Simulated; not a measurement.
C2H5PSi, SMILES C#C[SiH2]P, an atomisation energy

With the program through its Python package.

The cells in order, each with its output:

**Cell 1**
```python
from collections import Counter

import dft as az
from ase import Atoms
```

**Cell 2**
```python
config = {
    "basis_set": "def2-SVP",
    "xc": "hf",
}
```

**Cell 3**
```python
def energy(molecule, charge=0, unpaired=0):
    calc = (
        molecule.calculation()
        .basis(gaussian=config["basis_set"])
        .functional(config["xc"])
        .accuracy("high")
        .scf(lower_state_search="light")
    )
    if charge:
        calc = calc.charge(charge)
    if unpaired:
        calc = calc.spin("collinear", total=unpaired)
    return calc.run().report["free_energy_ev"]
```

**Cell 4**
```python
atoms = Atoms(["C", "C", "Si", "P", "H", "H", "H", "H", "H"], positions=[
    (1.4601, 0.9718, -1.892),
    (0.8624, 0.7428, -0.8695),
    (-0.0181, 0.3234, 0.7236),
    (-1.6602, -0.9541, 0.2741),
    (1.8952, 1.25, -2.8417),
    (-0.4608, 1.554, 1.4402),
    (0.9423, -0.4434, 1.6366),
    (-0.9669, -2.0916, -0.1269),
    (-1.9655, -1.3991, 1.6385),
])
geometry = az.Crystal.molecule_from_ase(atoms)
```

**Cell 5**
```python
# Hund ground states
unpaired = {"C": 2, "Si": 2, "P": 3, "H": 1}
counts = Counter(site.symbol for site in geometry.cartesian_sites)
atom_energy = {s: energy(az.Crystal.molecule().atom(s, (0, 0, 0)), 0, unpaired[s]) for s in counts}
whole = energy(geometry, 0, 0)
for s, e in atom_energy.items():
    print(f"{s:2s} x{counts[s]}  {e:14.5f} eV")
print(f"C2H5PSi: {whole:.5f} eV")
split = sum(counts[s] * e for s, e in atom_energy.items()) - whole
print(f"atomisation energy (no zero-point term): {96.485332 * split:.1f} kJ/mol, {split / sum(counts.values()):.3f} eV an atom")
```
Output:
```text
C  x2     -1024.37889 eV
Si x1     -7857.37291 eV
P  x1     -9268.12862 eV
H  x5       -13.58606 eV
C2H5PSi: -19265.52908 eV
atomisation energy (no zero-point term): 2251.9 kJ/mol, 2.593 eV an atom
```

2251.9 kJ/mol from the electronic energies, without the zero-point term.

These settings explore the input space; basis and method may be short of convergence. The geometry is a force-field or estimated start, not a minimum of this method, and the basis set is short of its limit. All parts are taken at fixed geometry, without zero-point energy. Hartree-Fock leaves correlation out, so bond, atomisation and ionisation energies come out well too low. Timing: 2.5 s on 1 thread of Arm Neoverse V2, with other jobs on the host, peak memory 0.32 GiB.

(Lines on the test bed's own set-up are left out of the output.)
